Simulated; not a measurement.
# GaIr4Ru: from a guess to a relaxed structure, part 3 of 4

Aim: relax a trial structure of GaIr4Ru and see where it ends.

DFT PBE, scalar-relativistic, plane waves, PAW. The steps go on from the part before.

## (4) Spin check on a coarse mesh

The input, input.yaml:

```yaml
crystal:
  lattice:
    - [0.0, 3.6319591615, 3.6319591615]
    - [3.6319591615, 0.0, 3.6319591615]
    - [3.6319591615, 3.6319591615, 0.0]
  atoms:
    - { symbol: Ga, position: [0.0, 0.0, 0.0] }
    - { symbol: Ru, position: [0.75, 0.75, 0.75], spin: 1.0 }
    - { symbol: Ir, position: [0.3751925591, 0.8744223228, 0.3751925591], spin: 1.0 }
    - { symbol: Ir, position: [0.3751925591, 0.3751925591, 0.3751925591], spin: 1.0 }
    - { symbol: Ir, position: [0.8744223228, 0.3751925591, 0.3751925591], spin: 1.0 }
    - { symbol: Ir, position: [0.3751925591, 0.3751925591, 0.8744223228], spin: 1.0 }
basis:
  ecutwfc: 420
kpoints:
  mp_grid: { grid: [4, 4, 4] }
hamiltonian:
  xc: pbe
scf:
  occupations: { method: gaussian, width: 0.1 }
  lower_state_search: "off"
output:
  forces: true
  stress: true
  eigenvalues: true
  populations: true
magnetization:
  spin_polarized: true
```

Launch:

```bash
> dft run input.yaml --threads 1 --pin off --max-ram 2560MiB --backend cpu --events-out ev --progress --plain --runs-dir out
```

The program printed, shortened:

```text
[...]
SCF converged after 20 iterations
Magnetization: 2.1536 μB (49.5768 up, 47.4232 down)
Absolute magnetization: 2.3541 μB (∫|ρ↑−ρ↓|, with the PAW one-centre terms)
Spin contamination: 0.1588 ħ² per cell (⟨S²⟩ above its minimum at these occupations)
[...]
        0.000000      -0.000000       1.404090
  P = ⅓ Tr σ = 1.4041 GPa (14.041 kbar)
--- Band table (eV; the first three rows and the last of 16) ---
[...]
--- Löwdin populations: 6 sites ---
  site symbol       q [e]    m [muB]
     0     Ga     13.5715    -0.0618
     1     Ru     15.7950     1.5448
     2     Ir     16.7323     0.1756
     3     Ir     16.7323     0.1756
     4     Ir     16.7323     0.1756
     5     Ir     16.7323     0.1756
  spilling = 0.007262 (of n_electrons = 97.000000)
```

It took 8.7 s on 1 thread of Intel Xeon 6975P-C (Granite Rapids), shared host; peak memory 0.43 GiB.

Per atom:

```csv
atom,moment in the atom's sphere (μB),Löwdin electrons
Ga1,-0.03,13.57
Ru2,1.51,15.80
Ir3,0.16,16.73
Ir4,0.16,16.73
Ir5,0.16,16.73
Ir6,0.16,16.73
```

The Löwdin counts miss 0.70 of the 97 electrons, which the atomic orbitals do not span, so they are no charges.

The same cell is solved with trial moments on Ir and Ru. The largest site moment that stays is 1.51 μB and the cell's total 2.15 μB. The workflow keeps spin only above 0.25 μB on a site, so spin is kept from here on.

## (5) Full relaxation

The end of the coarse run is made exact in the group found at a tolerance of 0.06 Å and reduced to its primitive cell.

The input, input.yaml:

```yaml
crystal:
  lattice:
    - [0.0, 3.6319591615, 3.6319591615]
    - [3.6319591615, 0.0, 3.6319591615]
    - [3.6319591615, 3.6319591615, 0.0]
  atoms:
    - { symbol: Ga, position: [0.0, 0.0, 0.0] }
    - { symbol: Ru, position: [0.75, 0.75, 0.75], spin: 1.66 }
    - { symbol: Ir, position: [0.3751925591, 0.8744223228, 0.3751925591], spin: 0.18 }
    - { symbol: Ir, position: [0.3751925591, 0.3751925591, 0.3751925591], spin: 0.18 }
    - { symbol: Ir, position: [0.8744223228, 0.3751925591, 0.3751925591], spin: 0.18 }
    - { symbol: Ir, position: [0.3751925591, 0.3751925591, 0.8744223228], spin: 0.18 }
basis:
  ecutwfc: 420
kpoints:
  mp_grid: { grid: [10, 10, 10] }
hamiltonian:
  xc: pbe
scf:
  occupations: { method: gaussian, width: 0.1 }
output:
  forces: true
  stress: true
  eigenvalues: true
  populations: true
  write_density: true
  write_potential: true
  elf: true
  volumetric_format: npy
magnetization:
  spin_polarized: true
relax:
  adjacent_minimum: "off"
  f_tol: 0.01
  max_steps: 80
  cell: { stress_tol: 0.05 }
```

Launch:

```bash
> dft run input.yaml --threads 1 --pin off --max-ram 2560MiB --backend cpu --events-out ev --progress --plain --runs-dir out
```

The program printed:

```text
Warning: RAYON_NUM_THREADS=1 ignored (pool sized by the plan → 1); use --threads N
[... 10 set-up lines as earlier in the session ...]
Crystal: 6 atoms, lattice volume = 95.819 Å³
Basis set: ecut = 420 eV, 1893 PW (Γ), exchange–correlation on 72×72×72 points (8 copies of the dense FFT grid, shifted against one another)
Bands: 60, of which v1, the nominal top of the filled ones, is band 49 counted from 1 (48 counted from 0)
[... 1 set-up line as earlier in the session ...]
Space group: F-43m (ITA 216), of the structure as read, at distance tolerance 4.6e-5 Å
Magnetic group: BNS 216.74 (UNI 1576), of the structure as read, at distance tolerance 4.6e-5 Å
k-points: 47 of 1000 (time reversal used)
[... 7 set-up lines as earlier in the session ...]
Initial density: superposition of atomic densities (chi_scale 0.1, normalization cell)
Starting moments: Σ|m| = 2.38 μB on 5 of 6 sites
[... 2 set-up lines as earlier in the session ...]
SCF iter   1: F=—  HF=-57398.980995 eV  |F-HF|=—  |Δ(HF+E_count)|=         —  Δρ=2.97e-2 (↑2.87e-2 ↓2.97e-2)  dr2=4.46e0  dr2_m=1.65e-2  M=2.137 μB ∫|m|=2.189 μB  β_m=0.30  ethr=3.10e-3  ⟨swp⟩=5.4  Hψ=17251  notcnv=0  defer=18
Mixer restart at iter 1: flushing history
preconditioner: auto → Kerker (q_TF=auto, 2.734 Å⁻¹)  [metal: Δε(μ)=0.006 eV  Ē_g=8.718 eV  σ=0.100 eV  W_gap=0.03  n_scr=26 (ndim 8)  ℏωp=28.6 eV  f_vac=0.000  D(μ)=8.23/eV (n_scr^D=112)]
spin=Collinear: Kerker preconditioning applied to the charge; magnetization (m = ρ↑ − ρ↓) channel mixes plain (no charge-response kernel on spin).
SCF iter   2: F=—  HF=-57399.069366 eV  |F-HF|=—  |Δ(HF+E_count)|=   8.84e-2  Δρ=2.19e-2 (↑1.99e-2 ↓2.19e-2)  dr2=2.55e0  dr2_m=1.15e-2  M=2.161 μB ∫|m|=2.225 μB  β_m=0.64  ethr=3.10e-3  ⟨swp⟩=2.0  Hψ=7106  notcnv=0  defer=322
SCF iter   3: F=—  HF=-57399.462272 eV  |F-HF|=—  |Δ(HF+E_count)|=   3.93e-1  Δρ=7.68e-3 (↑7.68e-3 ↓5.54e-3)  dr2=3.22e-1  dr2_m=4.39e-3  M=2.264 μB ∫|m|=2.361 μB  β_m=0.81  ethr=2.63e-3  ⟨swp⟩=2.0  Hψ=9295  notcnv=0  defer=345
SCF iter   4: F=—  HF=-57399.443199 eV  |F-HF|=—  |Δ(HF+E_count)|=   1.91e-2  Δρ=3.31e-3 (↑3.26e-3 ↓3.31e-3)  dr2=2.80e-2  dr2_m=5.37e-4  M=2.332 μB ∫|m|=2.432 μB  β_m=0.68  ethr=3.32e-4  ⟨swp⟩=2.1  Hψ=10821  notcnv=0  defer=333
SCF iter   5: F=—  HF=-57399.422179 eV  |F-HF|=—  |Δ(HF+E_count)|=         —  Δρ=3.23e-3 (↑3.08e-3 ↓3.23e-3)  dr2=1.38e-2  dr2_m=6.72e-3  M=2.563 μB ∫|m|=2.661 μB  β_m=0.68  ethr=2.88e-5  ⟨swp⟩=2.0  Hψ=9473  notcnv=0  defer=333
Mixer restart at iter 5: flushing history
SCF iter   6: F=—  HF=-57399.421789 eV  |F-HF|=—  |Δ(HF+E_count)|=   3.91e-4  Δρ=1.82e-3 (↑1.82e-3 ↓1.81e-3)  dr2=4.13e-3  dr2_m=2.33e-3  M=2.623 μB ∫|m|=2.724 μB  β_m=0.84  ethr=1.42e-5  ⟨swp⟩=2.6  Hψ=8214  notcnv=0  defer=333
SCF iter   7: F=—  HF=-57399.421391 eV  |F-HF|=—  |Δ(HF+E_count)|=   3.98e-4  Δρ=7.62e-4 (↑5.29e-4 ↓7.62e-4)  dr2=1.02e-3  dr2_m=1.51e-4  M=2.698 μB ∫|m|=2.806 μB  β_m=0.68  ethr=4.26e-6  ⟨swp⟩=2.0  Hψ=8346  notcnv=0  defer=333
SCF iter   8: F=—  HF=-57399.420728 eV  |F-HF|=—  |Δ(HF+E_count)|=   6.62e-4  Δρ=4.74e-4 (↑1.79e-4 ↓4.74e-4)  dr2=3.67e-4  dr2_m=6.19e-5  M=2.710 μB ∫|m|=2.819 μB  β_m=0.84  ethr=1.05e-6  ⟨swp⟩=2.0  Hψ=7048  notcnv=0  defer=333
SCF iter   9: F=—  HF=-57399.420971 eV  |F-HF|=—  |Δ(HF+E_count)|=   2.43e-4  Δρ=2.65e-4 (↑2.04e-4 ↓2.65e-4)  dr2=7.93e-5  dr2_m=4.02e-5  M=2.716 μB ∫|m|=2.826 μB  β_m=0.92  ethr=3.79e-7  ⟨swp⟩=2.0  Hψ=8738  notcnv=0  defer=333
SCF iter  10: F=—  HF=-57399.420949 eV  |F-HF|=—  |Δ(HF+E_count)|=   2.21e-5  Δρ=2.86e-5 (↑2.56e-5 ↓2.86e-5)  dr2=7.73e-6  dr2_m=3.25e-8  M=2.723 μB ∫|m|=2.834 μB  β_m=0.92  ethr=8.18e-8  ⟨swp⟩=2.0  Hψ=8107  notcnv=0  defer=333
SCF iter  11: F=—  HF=-57399.420947 eV  |F-HF|=—  |Δ(HF+E_count)|=   1.33e-6  Δρ=9.24e-6 (↑5.86e-6 ↓9.24e-6)  dr2=8.86e-8  dr2_m=2.95e-8  M=2.722 μB ∫|m|=2.833 μB  β_m=0.96  ethr=7.96e-9  ⟨swp⟩=1.6  Hψ=5710  notcnv=0  defer=333
SCF iter  12: F=—  HF=-57399.420947 eV  |F-HF|=—  |Δ(HF+E_count)|=   3.50e-8  Δρ=2.87e-6 (↑2.11e-6 ↓2.87e-6)  dr2=2.31e-8  dr2_m=2.77e-9  M=2.722 μB ∫|m|=2.833 μB  β_m=0.98  ethr=9.13e-11  ⟨swp⟩=2.0  Hψ=9862  notcnv=0  defer=333
SCF iter  13: F=-57399.420947 eV  HF=-57399.420947 eV  |F-HF|=1.46e-10  |Δ(HF+E_count)|=   2.04e-9  Δρ=2.98e-7 (↑2.98e-7 ↓2.60e-7)  dr2=3.23e-10  dr2_m=6.57e-12  M=2.722 μB ∫|m|=2.833 μB  ethr=2.39e-11  ⟨swp⟩=10.4  Hψ=31937  notcnv=0
SCF 1 converged in 13 iterations: F = -57399.420947 eV  dr2 = 3.23e-10
relax step   1: F+E_penalty+E_count = -57399.42094744 eV  Δ(F+E_penalty+E_count) = +0.000e0 eV  max|allowed force component| = 8.345e-2 eV/Å  Δτ_max = 0.0000 Å  P = +1.932 GPa  Ω = 95.819 Å³  (13 SCF iters, dr2 threshold 1.00e-7 eV, accepted)
[... 20 lines left out ...]
relax step   2: F+E_penalty+E_count = -57399.41758373 eV  Δ(F+E_penalty+E_count) = +3.364e-3 eV  max|allowed force component| = 4.950e-2 eV/Å  Δτ_max = 0.0040 Å  P = -2.328 GPa  Ω = 97.713 Å³  energy of the carried Pulay correction = -9.363e-4 eV  (11 SCF iters, dr2 threshold 6.00e-7 eV, rejected (line search))
[... 18 lines left out ...]
relax step   3: F+E_penalty+E_count = -57399.42616876 eV  Δ(F+E_penalty+E_count) = -5.221e-3 eV  max|allowed force component| = 4.736e-3 eV/Å  Δτ_max = 0.0023 Å  P = -0.060 GPa  Ω = 96.676 Å³  energy of the carried Pulay correction = -4.259e-4 eV  (13 SCF iters, accepted)
[... 12 lines left out ...]
relax step   4: F+E_penalty+E_count = -57399.42618922 eV  Δ(F+E_penalty+E_count) = -2.046e-5 eV  max|allowed force component| = 2.308e-6 eV/Å  Δτ_max = 0.0001 Å  P = -0.000 GPa  Ω = 96.650 Å³  energy of the carried Pulay correction = -4.128e-4 eV  (7 SCF iters, dr2 threshold 8.96e-9 eV, accepted)
[... 15 lines left out ...]
relax step   5: F+E_penalty+E_count = -57399.42657230 eV  Δ(F+E_penalty+E_count) = -3.831e-4 eV  max|allowed force component| = 5.004e-6 eV/Å  Δτ_max = 0.0000 Å  P = -0.006 GPa  Ω = 96.650 Å³  stress off target by 5.68e-3 GPa  SCF on the basis re-selected at this cell (its energy is not comparable with the rows above)  (10 SCF iters)
basis re-selected at this cell: Δ(F+E_penalty+E_count) = -3.831e-4 eV, ΔP = -0.005 GPa vs the last step (what re-selecting the basis moved, of the pressure what is left beyond the Pulay correction that the steps carried, after the strain that the cell walked since its last selection, with what the two solves' SCF thresholds leave and, on support functions, any second-order correction that the steps lacked; it is no measure of the basis error at this ecutwfc). This SCF's stress stands 5.68e-3 GPa from its target on what of the cell is left free (relax.cell.stress_tol is 5.00e-2 GPa) and its largest allowed force component is 5.00e-6 eV/Å (relax.f_tol is 1.00e-2 eV/Å): within both
SCF converged after 10 iterations
Magnetization: 2.8090 μB (49.9045 up, 47.0955 down)
Absolute magnetization: 2.9202 μB (∫|ρ↑−ρ↓|, with the PAW one-centre terms)
Spin contamination: 0.1369 ħ² per cell (⟨S²⟩ above its minimum at these occupations)
Per-site moments (μB) at R_I (Å): [(-0.015558307442886676, 1.2458052336009295), (1.7849650723289578, 1.2458067750083104), (0.23517431744933806, 1.0624197003834874), (0.2351743174493376, 1.0624197003834874), (0.23517431744933806, 1.0624197003834874), (0.23517431744933764, 1.0624197003834874)]
Free energy (F): -57399.426572 eV
Harris-Foulkes:  -57399.426572 eV  (|F-HF|=0.00e0)
Internal energy: -57399.383792 eV  (E = F + TS)
E sigma→0 (E₀):  -57399.405182 eV
Entropy (-TS):   -0.042780 eV (-7.130 meV/atom)
Fermi energy:    19.838472 eV
--- Per-component energies (eV) ---
  E_band       = -711.336609
  E_kinetic    = 3119.113336
  E_local      = -8503.177591  (includes V_loc(G=0)·N_el)
  E_nonlocal   = 1068.995019
  E_hartree    = 3333.243755
  E_xc         = -1325.680751
  E_vxc        = -1489.817832  (∫ρ·V_xc dr)
  E_paw        = -42351.072612  (= ΣΔE_a)
  E_vpaw       = -1572.937111  (= ΣTr[D̂ρ^β])
  E_aug_tail   = -0.000037  (compensation charges beyond the density's cutoff)
  E_ewald      = -12740.804911
  E_smearing   = -0.042780  (= −TS)
  E_closure    = 0.000000  (closes the sum)
  Σ components = -57399.426572   (vs F -57399.426572, Δ=0.00e0)
--- Forces (eV/Å), atoms counted from 1 ---
  atom   1  Ga     0.00000000    -0.00000000     0.00000000
  atom   2  Ru    -0.00000000    -0.00000000     0.00000000
  atom   3  Ir     0.00000500    -0.00000500     0.00000500
  atom   4  Ir    -0.00000500    -0.00000500    -0.00000500
  atom   5  Ir    -0.00000500     0.00000500     0.00000500
  atom   6  Ir     0.00000500     0.00000500    -0.00000500
  max |Σ_I F_I| component: 1.14e-16 eV/Å
--- Stress (GPa, compression-positive) ---
       -0.005678       0.000000       0.000000
        0.000000      -0.005678       0.000000
        0.000000      -0.000000      -0.005678
  P = ⅓ Tr σ = -0.0057 GPa (-0.057 kbar)
--- Band table (eV; the first three rows and the last of 94) ---
  k-point 0 ↑: bands = ["-72.5182", "-72.4272", "-72.4272", "-72.4272", "-53.5068", "-30.3434", "-29.6748", "-29.6748", "-29.6748", "-29.4308", "-29.4308", "-29.0757", "-29.0757", "-29.0757", "-29.0452", "-29.0452", "-29.0452", "-23.5204", "-23.5204", "-23.5204", "4.5952", "4.5952", "4.5952", "4.5967", "4.5967", "9.5078", "11.5398", "13.3106", "13.3106", "13.3106", "14.4973", "14.4973", "14.4973", "14.8107", "14.8107", "17.2008", "17.2008", "17.2683", "17.2683", "17.2683", "18.8545", "19.1507", "19.1507", "19.1507", "19.2976", "19.2976", "19.2976", "19.6739", "19.6739", "21.5566", "21.5566", "21.5566", "21.9377", "22.4156", "22.4156", "22.4156", "25.5513", "25.5513", "25.5513", "25.7738"]
[... 3 lines left out ...]
--- Relaxed structure (4 steps of the walk, 3 accepted, 1 SCFs on fresh bases) ---
  F+E_penalty+E_count = -57399.42657230 eV   max|allowed force component| = 5.004e-6 eV/Å   (the final SCF, on the basis selected at the relaxed cell)
  cell:  # Å, volume = 96.6497 Å³
    - [-9.704373734095572e-34, 3.6424207848595116, 3.6424207848595116]
    - [3.6424207848595116, -6.647507105350184e-34, 3.6424207848595116]
    - [3.6424207848595116, 3.6424207848595116, -9.171309297285238e-34]
  atoms:
    - { symbol: Ga, position: [9.950572352046272e-21, 8.425943506694157e-35, 9.950572352046478e-21] }
    - { symbol: Ru, position: [0.75, 0.75, 0.75] }
    - { symbol: Ir, position: [0.3749991493719162, 0.875002551884251, 0.37499914937191614] }
    - { symbol: Ir, position: [0.3749991493719162, 0.3749991493719162, 0.3749991493719162] }
    - { symbol: Ir, position: [0.875002551884251, 0.3749991493719162, 0.37499914937191614] }
    - { symbol: Ir, position: [0.3749991493719162, 0.3749991493719162, 0.875002551884251] }
--- Löwdin populations: 6 sites ---
  site symbol       q [e]    m [muB]
     0     Ga     13.5674    -0.0314
     1     Ru     15.7516     1.8247
     2     Ir     16.7475     0.2601
     3     Ir     16.7475     0.2601
     4     Ir     16.7475     0.2601
     5     Ir     16.7475     0.2601
  spilling = 0.007125 (of n_electrons = 97.000000)
```

Wall time 2.8 min (1 thread of Intel Xeon 6975P-C (Granite Rapids), shared host); peak memory 0.7 GiB.

Relaxation path:

```
step  energy from step 1 (eV/cell)  largest force component (eV/Å)  pressure (GPa)  volume (Å³)
   1                        0.0000                          0.0835            1.93        95.82
   2                        0.0034                          0.0495           -2.33        97.71
   3                       -0.0052                          0.0047           -0.06        96.68
   4                       -0.0052                          0.0000            0.00        96.65
   5                       -0.0056                          0.0000           -0.01        96.65
```

Step 1 is the start. Step 5 repeats the geometry before it on a plane-wave basis chosen anew for that cell, so its energy need not be comparable with the rows above. Step 2 was tried and not accepted.

Lengths and angles in the start's conventional setting:

|  | before | after | change |
| --- | --- | --- | --- |
| a (Å) | 7.264 | 7.285 | +0.3 % |
| b (Å) | 7.264 | 7.285 | +0.3 % |
| c (Å) | 7.264 | 7.285 | +0.3 % |
| volume (Å³/atom) | 15.97 | 16.11 | +0.9 % |
| shortest distance (Å) | 2.564 | 2.576 | +0.4 % |
| space group (0.01 Å) | F-43m | F-43m | same |

The run keeps the 24 symmetry operations of the start, so it could not have lowered the symmetry.

Site by site:

```csv
atom,moment in the atom's sphere (μB),Löwdin electrons
Ga1,-0.02,13.57
Ru2,1.78,15.75
Ir3,0.24,16.75
Ir4,0.24,16.75
Ir5,0.24,16.75
Ir6,0.24,16.75
```

The Löwdin counts miss 0.69 of the 97 electrons, which the atomic orbitals do not span, so they are no charges.

Axes a, b and c in the maps are those of this run's conventional cell (a, b, c = 7.285, 7.285, 7.285 Å).

Density in a lattice plane of the grid's cell (edges 7.28 and 7.28 Å, at 0.125 of the third edge), which holds Ir.

Ten even steps from ' ' (0.14 e/Å³) to '@' (8.82 e/Å³):
```
              ::==**==::                        
            ..==@@@@@@==..                      
            ..==@@@@@@==..                      
              ::==**==::                        
      ..          ..                ..          
  ::==**==::                                    
..==@@@@@@==..                                  
..==@@@@@@==..                                  
  ::==**==::                                    
      ..                                  ..    
                                      ::==**==::
..                                  ..==@@@@@@==
..                                  ..==@@@@@@==
                                      ::==**==::
            ..                ..          ..    
                          ::==**==::            
                        ..==@@@@@@==..          
                        ..==@@@@@@==..          
                          ::==**==::            
                  ..          ..                
```
Columns run along the first of these edges and rows up along the second, over one cell in 24 and 20 even steps from the bottom left corner. Atoms in the plane (fractional): Ir at (0.37, 0.88), Ir at (0.88, 0.37), Ir at (0.12, 0.62), Ir at (0.62, 0.12).

ELF in the same plane.

Values, 12 rows by 12 columns:
```
0.23 0.27 0.28 0.35 0.67 0.67 0.32 0.29 0.27 0.21 0.19 0.22
0.27 0.28 0.29 0.32 0.67 0.67 0.36 0.27 0.20 0.23 0.18 0.19
0.28 0.35 0.32 0.35 0.32 0.35 0.28 0.21 0.23 0.35 0.23 0.21
0.36 0.67 0.67 0.32 0.29 0.28 0.27 0.19 0.18 0.23 0.20 0.27
0.32 0.67 0.67 0.35 0.28 0.27 0.22 0.22 0.19 0.21 0.27 0.29
0.35 0.32 0.36 0.28 0.27 0.23 0.22 0.22 0.27 0.28 0.36 0.32
0.32 0.29 0.27 0.21 0.19 0.22 0.23 0.27 0.28 0.35 0.67 0.67
0.36 0.27 0.20 0.23 0.18 0.19 0.27 0.28 0.29 0.32 0.67 0.67
0.28 0.21 0.23 0.35 0.23 0.21 0.28 0.35 0.32 0.35 0.32 0.35
0.27 0.19 0.18 0.23 0.20 0.27 0.36 0.67 0.67 0.32 0.29 0.28
0.22 0.22 0.19 0.21 0.27 0.29 0.32 0.67 0.67 0.35 0.28 0.27
0.22 0.22 0.27 0.28 0.36 0.32 0.35 0.32 0.36 0.28 0.27 0.23
```
Columns run along the first of these edges and rows up along the second, over one cell in 12 and 12 even steps from the bottom left corner. Atoms in the plane (fractional): Ir at (0.37, 0.88), Ir at (0.88, 0.37), Ir at (0.12, 0.62), Ir at (0.62, 0.12).

Both are smooth fields of the valence electrons: close to the nuclei they are not physical.

Spin density (up less down) in a lattice plane of the grid's cell (edges 7.28 and 7.28 Å, at 0.125 of the third edge), which holds Ir.

Ten even steps from ' ' (-0.01 e/Å³) to '@' (0.18 e/Å³):
```
            ..--++++::..                        
            ::======----..            ..        
            ..----==++++..      ..::----::..    
              ..::==++--..    ..--++##**==..    
  ..::::..      ..::::..      ..==%%@@%%==..    
..--++==::..                  ..==**##++--..    
..++++==----..                ..::----::..      
..----======::                    ..            
  ..::++++--..                                  
    ......                              ......  
                                    ..--++++::..
..            ..                    ::======----
..      ..::----::..                ..----==++++
..    ..--++##**==..                  ..::==++--
      ..==%%@@%%==..      ..::::..      ..::::..
      ..==**##++--..    ..--++==::..            
      ..::----::..      ..++++==----..          
          ..            ..----======::          
                          ..::++++--..          
                ......      ......              
```
Columns run along the first of these edges and rows up along the second, over one cell in 24 and 20 even steps from the bottom left corner. Atoms in the plane (fractional): Ir at (0.37, 0.88), Ir at (0.88, 0.37), Ir at (0.12, 0.62), Ir at (0.62, 0.12).

[end of part 3 of 4]
